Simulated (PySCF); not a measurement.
# HF/6-31+G(d) (spherical functions) run of C2H7BCl− (SMILES CC[BH2-]Cl)

What is the vertical ionisation energy of C2H7BCl− at HF/6-31+G* (spherical functions)? 

The calculation is run with PySCF 2.14.0.

### Step 1. The system as given

C2H7BCl−: 11 atoms, total charge -1, spin state singlet. SMILES: `CC[BH2-]Cl`. The shape is that of a GFN2-xTB optimisation. This is one conformer, not always the lowest.

Bond lengths: C1–C2 1.526 Å, C2–B3 1.637 Å, B3–Cl4 1.893 Å, C1–H5 1.090 Å, C1–H6 1.096 Å, C1–H7 1.090 Å, C2–H8 1.097 Å, C2–H9 1.097 Å, B3–H10 1.208 Å, B3–H11 1.208 Å. Some angles: C1–C2–B3 112.3°, C2–B3–Cl4 107.0°, C1–C2–H8 108.4°, C1–C2–H9 108.4°, B3–C2–H8 110.7°, B3–C2–H9 110.7°, C2–C1–H5 110.2°, C2–C1–H6 112.3°, C2–C1–H7 110.2°, C2–B3–H10 112.7°.

### Step 2. A single-point energy at HF/6-31+G(d) (spherical functions)

Input file job.py:

```python
from pyscf import gto

mol = gto.M(
    atom='''
C    0.055680   1.377640   0.162050
C   -0.601650   0.007010   0.025380
B    0.496790  -1.192550  -0.163010
Cl  -0.473090  -2.811970  -0.311800
H    0.651440   1.598610  -0.723690
H   -0.679580   2.179800   0.289090
H    0.724530   1.389410   1.022690
H   -1.220590  -0.170170   0.913460
H   -1.292500   0.037680  -0.826130
H    1.126200  -1.090810  -1.188690
H    1.212780  -1.324640   0.800660
''',
    basis='6-31+g*',
    max_memory=1860,
    verbose=4,
    charge=-1,
)

mf = mol.RHF()
mf.conv_tol = 1e-10
mf.kernel()
if not mf.converged:
    mf = mf.newton().run(mf.mo_coeff, mf.mo_occ)

energy = mf.e_tot
print('E = %.10f Eh' % energy)
```

Run with:

```console
$ OMP_NUM_THREADS=1 python job.py
```

Log:

```text
PySCF version 2.14.0

[INPUT] num. atoms = 11
[INPUT] num. electrons = 42
[INPUT] charge = -1
[INPUT] spin (= nelec alpha-beta = 2S) = 0
[INPUT] symmetry False subgroup None
[INPUT] Mole.unit = angstrom
[INPUT] Symbol           X                Y                Z      unit          X                Y                Z       unit  Magmom
[INPUT]  1 C      0.055680000000   1.377640000000   0.162050000000 AA    0.105219950616   2.603362298246   0.306230118486 Bohr   0.0
[INPUT]  2 C     -0.601650000000   0.007010000000   0.025380000000 AA   -1.136953722845   0.013246980133   0.047961249041 Bohr   0.0
[INPUT]  3 B      0.496790000000  -1.192550000000  -0.163010000000 AA    0.938797041423  -2.253592889850  -0.308044255565 Bohr   0.0
[INPUT]  4 Cl    -0.473090000000  -2.811970000000  -0.311800000000 AA   -0.894010532270  -5.313853170493  -0.589216605639 Bohr   0.0
[INPUT]  5 H      0.651440000000   1.598610000000  -0.723690000000 AA    1.231043186587   3.020935079991  -1.367575899086 Bohr   0.0
[INPUT]  6 H     -0.679580000000   2.179800000000   0.289090000000 AA   -1.284220079732   4.119225006327   0.546300925351 Bohr   0.0
[INPUT]  7 H      0.724530000000   1.389410000000   1.022690000000 AA    1.369163269031   2.625604374732   1.932604010331 Bohr   0.0
[INPUT]  8 H     -1.220590000000  -0.170170000000   0.913460000000 AA   -2.306580810383  -0.321574694617   1.726189225745 Bohr   0.0
[INPUT]  9 H     -1.292500000000   0.037680000000  -0.826130000000 AA   -2.442471016000   0.071204880374  -1.561159443287 Bohr   0.0
[INPUT] 10 H      1.126200000000  -1.090810000000  -1.188690000000 AA    2.128209561485  -2.061332153937  -2.246298547009 Bohr   0.0
[INPUT] 11 H      1.212780000000  -1.324640000000   0.800660000000 AA    2.291822049350  -2.503206813644   1.513028118894 Bohr   0.0

nuclear repulsion = 142.834301729698
number of shells = 48
number of NR pGTOs = 176
number of NR cGTOs = 90
basis = 6-31+g*
ecp = {}

******** <class 'pyscf.scf.hf.RHF'> ********
method = RHF
initial guess = minao
damping factor = 0
level_shift factor = 0
DIIS = <class 'pyscf.scf.diis.CDIIS'>
diis_start_cycle = 1
diis_space = 8
diis_damp = 0
SCF conv_tol = 1e-10
SCF conv_tol_grad = None
SCF max_cycles = 50
direct_scf = True
direct_scf_tol = 1e-13
Set gradient conv threshold to 1e-05
Initial guess from minao.
init E= -564.265789057437
  HOMO = -0.290546074604071  LUMO = 0.0500196385058822  gap/eV = 9.26727
cycle= 1 E= -563.984828554407  delta_E= 0.281  |g|= 0.347  |ddm|= 2.54
  HOMO = -0.143233652910413  LUMO = 0.178354159299201  gap/eV = 8.75085
cycle= 2 E= -564.029512911699  delta_E= -0.0447  |g|= 0.107  |ddm|= 0.703
  HOMO = -0.196172655316451  LUMO = 0.182765458871758  gap/eV = 10.31143
cycle= 3 E= -564.033307247213  delta_E= -0.00379  |g|= 0.033  |ddm|= 0.247
  HOMO = -0.191514364017721  LUMO = 0.18336685220177  gap/eV = 10.20104
cycle= 4 E= -564.03375406916  delta_E= -0.000447  |g|= 0.00542  |ddm|= 0.0868
  HOMO = -0.191099694275978  LUMO = 0.183301237735912  gap/eV = 10.18797
cycle= 5 E= -564.033768666323  delta_E= -1.46e-05  |g|= 0.00193  |ddm|= 0.0217
  HOMO = -0.191084593653156  LUMO = 0.183311255225623  gap/eV = 10.18783
cycle= 6 E= -564.033770634762  delta_E= -1.97e-06  |g|= 0.00043  |ddm|= 0.00894
  HOMO = -0.19111281677466  LUMO = 0.183331765840889  gap/eV = 10.18916
cycle= 7 E= -564.033770763094  delta_E= -1.28e-07  |g|= 0.000114  |ddm|= 0.00239
  HOMO = -0.19112678571156  LUMO = 0.183339150567485  gap/eV = 10.18974
cycle= 8 E= -564.033770772978  delta_E= -9.88e-09  |g|= 2.91e-05  |ddm|= 0.000701
  HOMO = -0.191126924290137  LUMO = 0.183338950086504  gap/eV = 10.18974
cycle= 9 E= -564.033770773447  delta_E= -4.68e-10  |g|= 8.89e-06  |ddm|= 0.000108
  HOMO = -0.191127186738366  LUMO = 0.183339266957311  gap/eV = 10.18975
cycle= 10 E= -564.033770773494  delta_E= -4.75e-11  |g|= 2.27e-06  |ddm|= 3.67e-05
  HOMO = -0.191127061002696  LUMO = 0.183339268676746  gap/eV = 10.18975
Extra cycle  E= -564.033770773497  delta_E= -2.5e-12  |g|= 9.43e-07  |ddm|= 8.57e-06
converged SCF energy = -564.033770773497
E = -564.0337707735 Eh
```

It took 1.8 s on 1 thread of Arm Neoverse V2, shared host; peak memory 0.18 GiB.

### Step 3. Doublet neutral C2H7BCl at the same level

Input file run.py:

```python
from pyscf import gto, scf

system = gto.Mole()
system.atom = '''
C      0.055680     1.377640     0.162050
C     -0.601650     0.007010     0.025380
B      0.496790    -1.192550    -0.163010
Cl    -0.473090    -2.811970    -0.311800
H      0.651440     1.598610    -0.723690
H     -0.679580     2.179800     0.289090
H      0.724530     1.389410     1.022690
H     -1.220590    -0.170170     0.913460
H     -1.292500     0.037680    -0.826130
H      1.126200    -1.090810    -1.188690
H      1.212780    -1.324640     0.800660
'''
system.basis = '6-31+g*'
system.verbose = 3
system.max_memory = 1860
system.spin = 1
system.build()

mf = scf.UHF(system)
mf.conv_tol = 1e-10
mf.kernel()
if not mf.converged:
    mf = mf.newton().run(mf.mo_coeff, mf.mo_occ)

e_final = mf.e_tot
print(f'total energy: {e_final:.8f} hartree')
```

Run with:

```console
$ OMP_NUM_THREADS=1 python run.py
```

Log:

```text
converged SCF energy = -563.888980706893  <S^2> = 0.76356958  2S+1 = 2.0135239
total energy: -563.88898071 hartree
```

It took 2.8 s on 1 thread of Arm Neoverse V2, shared host; peak memory 0.17 GiB.

### Step 4. Outcome

At HF/6-31+G* (spherical functions):

| quantity | value |
| --- | --- |
| singlet C2H7BCl−: total energy | -564.03377 Eh |
| singlet C2H7BCl−: HOMO energy | -5.20 eV |
| singlet C2H7BCl−: LUMO energy | 4.99 eV |
| singlet C2H7BCl−: HOMO–LUMO gap (to an unbound level, set by the basis) | 10.19 eV |
| doublet neutral C2H7BCl: total energy | -563.88898 Eh |
| doublet neutral C2H7BCl: dipole moment | 4.51 D |
| doublet neutral C2H7BCl: HOMO energy (highest over α and β) | -10.92 eV |
| doublet neutral C2H7BCl: LUMO energy (lowest over α and β) | -2.39 eV |
| doublet neutral C2H7BCl: ⟨S²⟩ | 0.764 |
| vertical detachment energy (to the doublet neutral) | 3.940 eV |

The vertical ionisation energy comes to 3.94 eV (91 kcal/mol). −ε(HOMO) before ionisation, 5.20 eV, is 1.26 eV above this ionisation energy. Mulliken charges (singlet C2H7BCl−) run from -0.64 on C1 to +0.17 on H7; in a basis this large or diffuse they mean little. Mulliken charges (doublet neutral C2H7BCl) run from -0.68 on C1 to +0.26 on H8; in a basis this large or diffuse they mean little.
